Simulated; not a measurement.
# SnC2: one candidate of a structure search

The task: take a trial cell of SnC2 to zero force and stress.

Program: an electronic-structure code. Level of theory: DFT PBE, scalar-relativistic, plane waves, PAW. These are calculated values, not measurements.

1 further run of the same task is left out (for a known fault of the program).

## Step 1: Starting point

It takes space group Fm-3m (No. 225, cubic). The conventional cell has a = 5.907 Å, b = 5.907 Å, c = 5.907 Å, α = 90.00°, β = 90.00°, γ = 90.00°. Sn (site symmetry m-3m) has 8 C at 2.56 Å as nearest neighbours. Around C (site symmetry -43m) lie 4 Sn at 2.56 Å.

Structure file:

```
Sn C
1.0
     0.00000    2.95367    2.95367
     2.95367    0.00000    2.95367
     2.95367    2.95367    0.00000
Sn C
1 2
Direct
  0.00000 0.00000 0.00000
  0.25000 0.25000 0.25000
  0.75000 0.75000 0.75000
```

The cell is invented: random cell by space group and Wyckoff sites (Fm-3m, No. 225). The dimensions are guesses.

## Step 2: The guess as it stands, on a coarse mesh

input.yaml

```yaml
crystal:
  lattice:
    - [0.0, 2.95366747, 2.95366747]
    - [2.95366747, 0.0, 2.95366747]
    - [2.95366747, 2.95366747, 0.0]
  atoms:
    - { symbol: Sn, position: [0.0, 0.0, 0.0] }
    - { symbol: C, position: [0.25, 0.25, 0.25] }
    - { symbol: C, position: [0.75, 0.75, 0.75] }
basis:
  ecutwfc: 420
kpoints:
  mp_grid: { grid: [6, 6, 6] }
hamiltonian:
  xc: pbe
scf:
  occupations: { method: gaussian, width: 0.1 }
  lower_state_search: "off"
output:
  forces: true
  stress: true
  eigenvalues: true
```

The run is started by

```sh
$ dft run input.yaml --threads 1 --pin off --max-ram 2560MiB --backend cpu --events-out ev --progress --plain --runs-dir out
```

The log of the run, shortened:

```text
Warning: RAYON_NUM_THREADS=1 ignored (pool sized by the plan → 1); use --threads N
[...]
Pseudopotentials: kind: paw
Pseudopotential: Sn, paw, valence charge 14, recommended cutoff 420 eV (normal), Sn.paw
Pseudopotential: C, paw, valence charge 4, recommended cutoff 420 eV (normal), C.paw
Functional definition: PBE
[...]
Crystal: 3 atoms, lattice volume = 51.536 Å³
Basis set: ecut = 420 eV, 965 PW (Γ), exchange–correlation on 60×60×60 points (8 copies of the dense FFT grid, shifted against one another)
Bands: 15, of which v1, the nominal top of the filled ones, is band 11 counted from 1 (10 counted from 0)
Symmetry: 48 space group operations
Space group: Fm-3m (ITA 225), of the structure as read, at distance tolerance 3.7e-5 Å
k-points: 16 of 216
[...]
SCF iter   1: F=—  HF=-6517.820057 eV  |F-HF|=—  |Δ(HF+E_count)|=         —  Δρ=1.48e-3  dr2=9.35e-4  ethr=1.77e-3  ⟨swp⟩=5.5  Hψ=1226  notcnv=0
[...]
SCF iter   6: F=-6517.820251 eV  HF=-6517.820251 eV  |F-HF|=2.58e-10  |Δ(HF+E_count)|=   3.64e-8  Δρ=1.90e-6  dr2=1.69e-9  ethr=4.55e-10  ⟨swp⟩=6.2  Hψ=1082  notcnv=0
[...]
SCF converged after 6 iterations
Free energy (F): -6517.820251 eV
[...]
E sigma→0 (E₀):  -6517.812777 eV
Entropy (-TS):   -0.014947 eV (-4.982 meV/atom)
Fermi energy:    6.917495 eV
[...]
--- Forces (eV/Å), atoms counted from 1 ---
  atom   1  Sn    -0.00000000     0.00000000     0.00000000
  atom   2  C     -0.00000000    -0.00000000    -0.00000000
  atom   3  C     -0.00000000    -0.00000000     0.00000000
[...]
--- Stress (GPa, compression-positive) ---
      -16.485924       0.000000      -0.000000
        0.000000     -16.485924       0.000000
       -0.000000      -0.000000     -16.485924
  P = ⅓ Tr σ = -16.4859 GPa (-164.859 kbar)
--- Band table (eV; the first three rows and the last of 16) ---
  k-point 0: bands = ["-14.1865", "-14.1865", "-14.1865", "-14.1509", "-14.1509", "-5.6066", "-0.1909", "5.7144", "5.7144", "5.7144", "6.9603", "7.1145", "7.1145", "7.1145", "11.2945"]
[...]
```

It took 1.1 s on 1 thread of Arm Neoverse V1, shared host; peak memory 0.28 GiB.

Read-out: pressure -16.5 GPa, largest force 0.00 eV/Å, gap on this mesh none (metal). A cheap, loose relaxation comes first.

## Step 3: Coarse relaxation

Edit input.yaml of step 2 so:

```diff
@@ -22 +22,6 @@
   eigenvalues: true
+relax:
+  adjacent_minimum: "off"
+  f_tol: 0.04
+  max_steps: 70
+  cell: { stress_tol: 0.4 }
```

The run is started by

```sh
$ dft run input.yaml --threads 1 --pin off --max-ram 2560MiB --backend cpu --events-out ev --progress --plain --runs-dir out
```

The log of the run:

```text
Warning: RAYON_NUM_THREADS=1 ignored (pool sized by the plan → 1); use --threads N
Engine: dft, aarch64-unknown-linux-gnu
[... 4 set-up lines as earlier in the session ...]
  parameter kappa = 0.804
  parameter beta = 0.06672455060314922
  exchange = pbe_x(kappa = kappa, mu = beta*pi^2/3)
  correlation = pbe_c(beta = beta)
Crystal: 3 atoms, lattice volume = 51.536 Å³
Basis set: ecut = 420 eV, 965 PW (Γ), exchange–correlation on 60×60×60 points (8 copies of the dense FFT grid, shifted against one another)
Bands: 15, of which v1, the nominal top of the filled ones, is band 11 counted from 1 (10 counted from 0)
[... 2 set-up lines as earlier in the session ...]
k-points: 16 of 216
Non-local potential: Sn, projectors of the file, l = 0: 2, l = 1: 2, l = 2: 2, l = 3: 2
Non-local potential: C, projectors of the file, l = 0: 2, l = 1: 2, l = 2: 1
PAW form: soft (Blöchl's): semilocal exchange-correlation on the pseudo side does not see the compensation charge
PAW one-centre angular grid: Sn, 590 points (default); XC on 64 Gauss nodes
PAW one-centre angular grid: C, 110 points (default); XC on 64 Gauss nodes
Initial density: superposition of atomic densities (neutral atoms: chi_scale 0, normalization atom), corrected by the library's trained network
Initial wavefunctions: pseudopotential atomic-orbital guess
Functional: x = pbe(κ = 0.804, μ = 0.2195149727645171), c = pbe(β = 0.06672455060314922)
SCF iter   1: F=—  HF=-6517.820057 eV  |F-HF|=—  |Δ(HF+E_count)|=         —  Δρ=1.48e-3  dr2=9.35e-4  ethr=1.77e-3  ⟨swp⟩=5.5  Hψ=1226  notcnv=0
preconditioner: auto → LDOS  [metal: Δε(μ)=0.062 eV  Ē_g=15.023 eV  σ=0.100 eV  W_gap=0.33  n_scr=14 (ndim 8)  ℏωp=24.3 eV  f_vac=0.028  D(μ)=2.98/eV (n_scr^D=26)  β→1.0]
SCF iter   2: F=—  HF=-6517.820304 eV  |F-HF|=—  |Δ(HF+E_count)|=   2.47e-4  Δρ=6.09e-4  dr2=1.83e-4  ethr=4.25e-6  ⟨swp⟩=2.1  Hψ=547  notcnv=0
SCF iter   3: F=—  HF=-6517.820285 eV  |F-HF|=—  |Δ(HF+E_count)|=   1.96e-5  Δρ=3.42e-4  dr2=4.72e-5  ethr=8.33e-7  ⟨swp⟩=2.0  Hψ=414  notcnv=0
SCF iter   4: F=—  HF=-6517.820251 eV  |F-HF|=—  |Δ(HF+E_count)|=   3.43e-5  Δρ=6.31e-5  dr2=2.19e-6  ethr=2.15e-7  ⟨swp⟩=2.0  Hψ=376  notcnv=0
SCF iter   5: F=—  HF=-6517.820251 eV  |F-HF|=—  |Δ(HF+E_count)|=   4.91e-7  Δρ=1.37e-5  dr2=1.15e-7  ethr=9.97e-9  ⟨swp⟩=2.6  Hψ=424  notcnv=0
SCF iter   6: F=-6517.820251 eV  HF=-6517.820251 eV  |F-HF|=2.58e-10  |Δ(HF+E_count)|=   3.64e-8  Δρ=1.90e-6  dr2=1.69e-9  ethr=4.55e-10  ⟨swp⟩=6.2  Hψ=1082  notcnv=0
SCF 1 converged in 6 iterations: F = -6517.820251 eV  dr2 = 1.69e-9
relax step   1: F+E_penalty+E_count = -6517.82025103 eV  Δ(F+E_penalty+E_count) = +0.000e0 eV  max|allowed force component| = 2.467e-17 eV/Å  Δτ_max = 0.0000 Å  P = -16.486 GPa  Ω = 51.536 Å³  (6 SCF iters, dr2 threshold 1.00e-7 eV, accepted)
Crystal: 3 atoms, lattice volume = 44.361 Å³
Basis set: ecut = 420 eV, 893 PW (Γ), exchange–correlation on 60×60×60 points (8 copies of the dense FFT grid, shifted against one another)
Initial density: handed on by an earlier stage of this run
Initial wavefunctions: those handed on with the density
iter 1 solved again at ethr=4.23e-4 eV; its pass at ethr=3.10e-3 eV (dr2=9.31e-2 eV) is discarded
SCF iter   1: F=—  HF=-6518.450995 eV  |F-HF|=—  |Δ(HF+E_count)|=         —  Δρ=1.32e-2  dr2=9.49e-2  ethr=4.23e-4  ⟨swp⟩=1.0  Hψ=1675  notcnv=0
preconditioner: auto → Kerker (q_TF=auto, 2.427 Å⁻¹)  [metal: Δε(μ)=0.045 eV  Ē_g=15.623 eV  σ=0.100 eV  W_gap=0.25  n_scr=14 (ndim 8)  ℏωp=26.1 eV  f_vac=0.009  D(μ)=2.38/eV (n_scr^D=14)]
SCF iter   2: F=—  HF=-6518.430215 eV  |F-HF|=—  |Δ(HF+E_count)|=   2.08e-2  Δρ=7.25e-3  dr2=3.03e-2  ethr=4.23e-4  ⟨swp⟩=1.9  Hψ=276  notcnv=0
SCF iter   3: F=—  HF=-6518.422752 eV  |F-HF|=—  |Δ(HF+E_count)|=   7.46e-3  Δρ=1.45e-3  dr2=1.09e-3  ethr=1.38e-4  ⟨swp⟩=2.0  Hψ=367  notcnv=0
SCF iter   4: F=—  HF=-6518.423479 eV  |F-HF|=—  |Δ(HF+E_count)|=   7.28e-4  Δρ=4.95e-4  dr2=1.77e-4  ethr=4.98e-6  ⟨swp⟩=2.1  Hψ=294  notcnv=0
SCF iter   5: F=—  HF=-6518.423634 eV  |F-HF|=—  |Δ(HF+E_count)|=   1.55e-4  Δρ=2.03e-4  dr2=2.72e-5  ethr=8.06e-7  ⟨swp⟩=2.0  Hψ=338  notcnv=0
SCF iter   6: F=—  HF=-6518.423652 eV  |F-HF|=—  |Δ(HF+E_count)|=   1.78e-5  Δρ=2.86e-5  dr2=5.44e-7  ethr=1.24e-7  ⟨swp⟩=2.1  Hψ=336  notcnv=0
SCF iter   7: F=-6518.423652 eV  HF=-6518.423652 eV  |F-HF|=8.15e-9  |Δ(HF+E_count)|=   7.28e-7  Δρ=5.46e-6  dr2=1.01e-8  ethr=1.36e-9  ⟨swp⟩=6.5  Hψ=1155  notcnv=0
SCF 2 converged in 7 iterations: F = -6518.423652 eV  dr2 = 1.01e-8
relax step   2: F+E_penalty+E_count = -6518.42365248 eV  Δ(F+E_penalty+E_count) = -6.034e-1 eV  max|allowed force component| = 3.547e-17 eV/Å  Δτ_max = 0.0000 Å  P = -8.475 GPa  Ω = 44.361 Å³  energy of the carried Pulay correction = +9.980e-3 eV  (7 SCF iters, dr2 threshold 3.00e-7 eV, accepted)
Crystal: 3 atoms, lattice volume = 38.690 Å³
Basis set: ecut = 420 eV, 749 PW (Γ), exchange–correlation on 60×60×60 points (8 copies of the dense FFT grid, shifted against one another)
iter 1 solved again at ethr=4.62e-4 eV; its pass at ethr=3.10e-3 eV (dr2=1.02e-1 eV) is discarded
SCF iter   1: F=—  HF=-6518.516793 eV  |F-HF|=—  |Δ(HF+E_count)|=         —  Δρ=1.51e-2  dr2=1.02e-1  ethr=4.62e-4  ⟨swp⟩=1.0  Hψ=1655  notcnv=0
preconditioner: auto → none  [insulator: Δε(μ)=0.228 eV  Ē_g=16.286 eV  σ=0.100 eV  W_gap=0.53  n_scr=14 (ndim 8)  ℏωp=28.0 eV  f_vac=0.003  D(μ)=2.08/eV (n_scr^D=14)  ε∞_Penn≈4.0]
SCF iter   2: F=—  HF=-6518.485565 eV  |F-HF|=—  |Δ(HF+E_count)|=   3.12e-2  Δρ=4.41e-3  dr2=7.65e-3  ethr=4.62e-4  ⟨swp⟩=2.0  Hψ=371  notcnv=0
SCF iter   3: F=—  HF=-6518.484294 eV  |F-HF|=—  |Δ(HF+E_count)|=   1.27e-3  Δρ=8.89e-4  dr2=1.85e-4  ethr=3.48e-5  ⟨swp⟩=2.0  Hψ=328  notcnv=0
SCF iter   4: F=—  HF=-6518.484377 eV  |F-HF|=—  |Δ(HF+E_count)|=   8.33e-5  Δρ=1.18e-4  dr2=3.53e-6  ethr=8.39e-7  ⟨swp⟩=2.0  Hψ=317  notcnv=0
iter 5 did not close the SCF: its close was put off for the readings that it lacked (scf_convergence_deferred on its scf_iter line)
SCF iter   5: F=-6518.484376 eV  HF=-6518.484376 eV  |F-HF|=8.85e-8  |Δ(HF+E_count)|=   1.00e-6  Δρ=1.57e-5  dr2=5.30e-8  ethr=1.61e-8  ⟨swp⟩=2.0  Hψ=406  notcnv=0
SCF iter   6: F=-6518.484376 eV  HF=-6518.484376 eV  |F-HF|=1.10e-8  |Δ(HF+E_count)|=   1.03e-7  Δρ=3.77e-6  dr2=3.58e-9  ethr=2.41e-10  ⟨swp⟩=3.3  Hψ=1005  notcnv=0
SCF 3 converged in 6 iterations: F = -6518.484376 eV  dr2 = 3.58e-9
relax step   3: F+E_penalty+E_count = -6518.48437628 eV  Δ(F+E_penalty+E_count) = -6.072e-2 eV  max|allowed force component| = 4.761e-17 eV/Å  Δτ_max = 0.0000 Å  P = +7.697 GPa  Ω = 38.690 Å³  energy of the carried Pulay correction = +1.899e-2 eV  (6 SCF iters, dr2 threshold 3.00e-7 eV, accepted)
Crystal: 3 atoms, lattice volume = 41.196 Å³
Basis set: ecut = 420 eV, 821 PW (Γ), exchange–correlation on 60×60×60 points (8 copies of the dense FFT grid, shifted against one another)
iter 1 solved again at ethr=1.27e-4 eV; its pass at ethr=3.10e-3 eV (dr2=2.79e-2 eV) is discarded
SCF iter   1: F=—  HF=-6518.536742 eV  |F-HF|=—  |Δ(HF+E_count)|=         —  Δρ=7.54e-3  dr2=2.84e-2  ethr=1.27e-4  ⟨swp⟩=1.0  Hψ=1622  notcnv=0
preconditioner: auto → LDOS  [metal: Δε(μ)=0.165 eV  Ē_g=16.115 eV  σ=0.100 eV  W_gap=0.50  n_scr=14 (ndim 8)  ℏωp=27.1 eV  f_vac=0.025  D(μ)=2.11/eV (n_scr^D=14)  β→1.0]
SCF iter   2: F=—  HF=-6518.528033 eV  |F-HF|=—  |Δ(HF+E_count)|=   8.71e-3  Δρ=2.23e-3  dr2=1.75e-3  ethr=1.27e-4  ⟨swp⟩=2.0  Hψ=364  notcnv=0
SCF iter   3: F=—  HF=-6518.528275 eV  |F-HF|=—  |Δ(HF+E_count)|=   2.43e-4  Δρ=6.64e-4  dr2=1.24e-4  ethr=7.95e-6  ⟨swp⟩=2.0  Hψ=418  notcnv=0
SCF iter   4: F=—  HF=-6518.528229 eV  |F-HF|=—  |Δ(HF+E_count)|=   4.65e-5  Δρ=2.54e-4  dr2=2.20e-5  ethr=5.65e-7  ⟨swp⟩=2.1  Hψ=411  notcnv=0
SCF iter   5: F=—  HF=-6518.528222 eV  |F-HF|=—  |Δ(HF+E_count)|=   6.73e-6  Δρ=3.96e-5  dr2=6.20e-7  ethr=9.99e-8  ⟨swp⟩=2.1  Hψ=416  notcnv=0
SCF iter   6: F=-6518.528222 eV  HF=-6518.528222 eV  |F-HF|=2.48e-10  |Δ(HF+E_count)|=   1.38e-8  Δρ=4.15e-6  dr2=4.32e-9  ethr=1.36e-9  ⟨swp⟩=6.6  Hψ=1219  notcnv=0
SCF 4 converged in 6 iterations: F = -6518.528222 eV  dr2 = 4.32e-9
relax step   4: F+E_penalty+E_count = -6518.52822212 eV  Δ(F+E_penalty+E_count) = -4.385e-2 eV  max|allowed force component| = 8.481e-17 eV/Å  Δτ_max = 0.0000 Å  P = -1.056 GPa  Ω = 41.196 Å³  energy of the carried Pulay correction = +1.487e-2 eV  (6 SCF iters, dr2 threshold 3.00e-7 eV, accepted)
Crystal: 3 atoms, lattice volume = 40.846 Å³
iter 1 solved again at ethr=1.84e-6 eV; its pass at ethr=3.10e-3 eV (dr2=4.04e-4 eV) is discarded
SCF iter   1: F=—  HF=-6518.530100 eV  |F-HF|=—  |Δ(HF+E_count)|=         —  Δρ=9.75e-4  dr2=4.64e-4  ethr=1.84e-6  ⟨swp⟩=2.0  Hψ=1566  notcnv=0
preconditioner: auto → LDOS  [insulator: Δε(μ)=0.172 eV  Ē_g=16.098 eV  σ=0.100 eV  W_gap=0.52  n_scr=14 (ndim 8)  ℏωp=27.3 eV  f_vac=0.015  D(μ)=2.12/eV (n_scr^D=14)  ε∞_Penn≈3.9  β→1.0]
SCF iter   2: F=—  HF=-6518.529955 eV  |F-HF|=—  |Δ(HF+E_count)|=   1.45e-4  Δρ=2.84e-4  dr2=2.75e-5  ethr=1.84e-6  ⟨swp⟩=2.1  Hψ=330  notcnv=0
SCF iter   3: F=—  HF=-6518.529959 eV  |F-HF|=—  |Δ(HF+E_count)|=   4.56e-6  Δρ=8.17e-5  dr2=1.86e-6  ethr=1.25e-7  ⟨swp⟩=2.2  Hψ=420  notcnv=0
SCF iter   4: F=—  HF=-6518.529959 eV  |F-HF|=—  |Δ(HF+E_count)|=   6.13e-7  Δρ=3.25e-5  dr2=3.57e-7  ethr=1.36e-9  ⟨swp⟩=6.6  Hψ=1248  notcnv=0
SCF iter   5: F=-6518.529958 eV  HF=-6518.529958 eV  |F-HF|=4.80e-9  |Δ(HF+E_count)|=   1.18e-7  Δρ=4.96e-6  dr2=9.25e-9  ethr=1.36e-9  ⟨swp⟩=5.8  Hψ=1079  notcnv=0
SCF 5 converged in 5 iterations: F = -6518.529958 eV  dr2 = 9.25e-9
relax step   5: F+E_penalty+E_count = -6518.52995844 eV  Δ(F+E_penalty+E_count) = -1.736e-3 eV  max|allowed force component| = 1.079e-16 eV/Å  Δτ_max = 0.0000 Å  P = -0.011 GPa  Ω = 40.846 Å³  energy of the carried Pulay correction = +1.544e-2 eV  (5 SCF iters, dr2 threshold 3.00e-7 eV, accepted)
Basis set: ecut = 420 eV, 821 PW (Γ), exchange–correlation on 54×54×54 points (8 copies of the dense FFT grid, shifted against one another)
Initial wavefunctions: pseudopotential atomic-orbital guess (no wavefunctions were taken with the density)
iter 1 solved again at ethr=1.50e-7 eV; its pass at ethr=3.10e-3 eV (dr2=3.30e-5 eV) is discarded
SCF iter   1: F=—  HF=-6518.522838 eV  |F-HF|=—  |Δ(HF+E_count)|=         —  Δρ=4.24e-4  dr2=9.80e-6  ethr=1.50e-7  ⟨swp⟩=2.9  Hψ=1812  notcnv=0
preconditioner: auto → LDOS  [insulator: Δε(μ)=0.173 eV  Ē_g=16.106 eV  σ=0.100 eV  W_gap=0.52  n_scr=14 (ndim 8)  ℏωp=27.3 eV  f_vac=0.016  D(μ)=2.11/eV (n_scr^D=14)  ε∞_Penn≈3.9  β→1.0]
SCF iter   2: F=—  HF=-6518.522885 eV  |F-HF|=—  |Δ(HF+E_count)|=   4.71e-5  Δρ=5.74e-5  dr2=7.23e-7  ethr=4.45e-8  ⟨swp⟩=2.0  Hψ=418  notcnv=0
SCF iter   3: F=—  HF=-6518.522887 eV  |F-HF|=—  |Δ(HF+E_count)|=   2.19e-6  Δρ=1.84e-5  dr2=1.02e-7  ethr=3.29e-9  ⟨swp⟩=2.0  Hψ=418  notcnv=0
SCF iter   4: F=—  HF=-6518.522887 eV  |F-HF|=—  |Δ(HF+E_count)|=   6.26e-8  Δρ=2.64e-6  dr2=2.03e-9  ethr=4.63e-10  ⟨swp⟩=2.1  Hψ=375  notcnv=0
SCF iter   5: F=-6518.522887 eV  HF=-6518.522887 eV  |F-HF|=5.55e-11  |Δ(HF+E_count)|=   1.02e-9  Δρ=4.40e-7  dr2=4.85e-11  ethr=8.73e-12  ⟨swp⟩=5.2  Hψ=931  notcnv=0
SCF 6 converged in 5 iterations: F = -6518.522887 eV  dr2 = 4.85e-11
relax step   6: F+E_penalty+E_count = -6518.52288744 eV  Δ(F+E_penalty+E_count) = +7.071e-3 eV  max|allowed force component| = 8.327e-17 eV/Å  Δτ_max = 0.0000 Å  P = -0.201 GPa  Ω = 40.846 Å³  stress off target by 2.01e-1 GPa  SCF on the basis re-selected at this cell (its energy is not comparable with the rows above)  (5 SCF iters)
basis re-selected at this cell: Δ(F+E_penalty+E_count) = +7.071e-3 eV, ΔP = -0.190 GPa vs the last step (what re-selecting the basis moved, of the pressure what is left beyond the Pulay correction that the steps carried, after the strain that the cell walked since its last selection, with what the two solves' SCF thresholds leave and, on support functions, any second-order correction that the steps lacked; it is no measure of the basis error at this ecutwfc). The dense FFT grid was sized anew with the basis: this SCF ran on 27×27×27 points, the steps before it on 30×30×30, so part of this shift can come from that change (see relax.cell in the input reference). This SCF's stress stands 2.01e-1 GPa from its target on what of the cell is left free (relax.cell.stress_tol is 4.00e-1 GPa) and its largest allowed force component is 8.33e-17 eV/Å (relax.f_tol is 4.00e-2 eV/Å): within both
SCF converged after 5 iterations
Free energy (F): -6518.522887 eV
Harris-Foulkes:  -6518.522887 eV  (|F-HF|=5.55e-11)
Internal energy: -6518.512313 eV  (E = F + TS)
E sigma→0 (E₀):  -6518.517600 eV
Entropy (-TS):   -0.010574 eV (-3.525 meV/atom)
Fermi energy:    10.082025 eV
--- Per-component energies (eV) ---
  E_band       = -58.032017
  E_kinetic    = 347.756880
  E_local      = -994.896373  (includes V_loc(G=0)·N_el)
  E_nonlocal   = 26.186887
  E_hartree    = 573.060784
  E_xc         = -472.915735
  E_vxc        = -208.123791  (∫ρ·V_xc dr)
  E_paw        = -4338.484024  (= ΣΔE_a)
  E_vpaw       = -375.076950  (= ΣTr[D̂ρ^β])
  E_aug_tail   = 0.000006  (compensation charges beyond the density's cutoff)
  E_ewald      = -1659.220738
  E_smearing   = -0.010574  (= −TS)
  E_closure    = -0.000000  (closes the sum)
  Σ components = -6518.522887   (vs F -6518.522887, Δ=0.00e0)
--- Forces (eV/Å), atoms counted from 1 ---
  atom   1  Sn    -0.00000000     0.00000000    -0.00000000
  atom   2  C      0.00000000     0.00000000    -0.00000000
  atom   3  C     -0.00000000    -0.00000000    -0.00000000
  max |Σ_I F_I| component: 3.93e-17 eV/Å
--- Stress (GPa, compression-positive) ---
       -0.200623      -0.000000      -0.000000
       -0.000000      -0.200623       0.000000
       -0.000000      -0.000000      -0.200623
  P = ⅓ Tr σ = -0.2006 GPa (-2.006 kbar)
--- Band table (eV; the first three rows and the last of 16) ---
  k-point 0: bands = ["-11.1527", "-11.1527", "-11.1527", "-11.0493", "-11.0493", "-4.3116", "3.2690", "8.4333", "8.4333", "8.4333", "10.2766", "10.2766", "10.2766", "12.8193", "14.8654"]
  k-point 1: bands = ["-11.1585", "-11.1424", "-11.1424", "-11.0490", "-11.0490", "-3.9497", "2.7897", "7.3920", "8.1791", "8.1791", "9.6607", "10.0690", "10.0690", "13.8254", "15.5630"]
  k-point 2: bands = ["-11.1720", "-11.1272", "-11.1272", "-11.0428", "-11.0428", "-2.8676", "1.1010", "6.5326", "7.7987", "7.7987", "9.0205", "9.5953", "9.5953", "14.7563", "17.3251"]
  k-point 15: bands = ["-11.1900", "-11.1105", "-11.0730", "-11.0686", "-11.0336", "-0.5703", "0.7758", "1.8216", "4.8702", "7.2147", "10.3435", "12.2996", "12.5606", "13.0903", "17.9222"]
--- Relaxed structure (5 steps of the walk, 5 accepted, 1 SCFs on fresh bases) ---
  F+E_penalty+E_count = -6518.52288744 eV   max|allowed force component| = 8.327e-17 eV/Å   (the final SCF, on the basis selected at the relaxed cell)
  cell:  # Å, volume = 40.8463 Å³
    - [-2.5238015151178534e-34, 2.7334286634416203, 2.7334286634416203]
    - [2.7334286634416203, -2.337899990523496e-33, 2.7334286634416203]
    - [2.7334286634416203, 2.7334286634416203, -2.547686016447795e-34]
  atoms:
    - { symbol: Sn, position: [-1.2207980654494714e-33, 9.516022823050442e-34, 7.084006462188755e-34] }
    - { symbol: C, position: [0.24999999999999997, 0.24999999999999997, 0.24999999999999997] }
    - { symbol: C, position: [0.75, 0.75, 0.75] }
```

Wall time 6.4 s (1 thread of Arm Neoverse V1, shared host); peak memory 0.3 GiB.

The steps of the relaxation:

| step | E - E(step 1) (eV/cell) | largest force component (eV/Å) | pressure (GPa) | volume (Å³) |
| --- | --- | --- | --- | --- |
| 1 | 0.0000 | 0.0000 | -16.49 | 51.54 |
| 2 | -0.6034 | 0.0000 | -8.47 | 44.36 |
| 3 | -0.6641 | 0.0000 | 7.70 | 38.69 |
| 4 | -0.7080 | 0.0000 | -1.06 | 41.20 |
| 5 | -0.7097 | 0.0000 | -0.01 | 40.85 |
| 6 | -0.7026 | 0.0000 | -0.20 | 40.85 |

Step 1 is the start. Step 6 repeats the geometry before it on a plane-wave basis chosen anew for that cell, so its energy need not be comparable with the rows above.

Lengths and angles in the start's conventional setting:

|  | before | after | change |
| --- | --- | --- | --- |
| a (Å) | 5.907 | 5.467 | -7.5 % |
| b (Å) | 5.907 | 5.467 | -7.5 % |
| c (Å) | 5.907 | 5.467 | -7.5 % |
| volume (Å³/atom) | 17.18 | 13.62 | -20.7 % |
| shortest distance (Å) | 2.558 | 2.367 | -7.5 % |
| space group (0.01 Å) | Fm-3m | Fm-3m | same |

Forces and stress were held to the start's 48 operations: a distortion of lower symmetry was not tested.

[end of part 1 of 2]
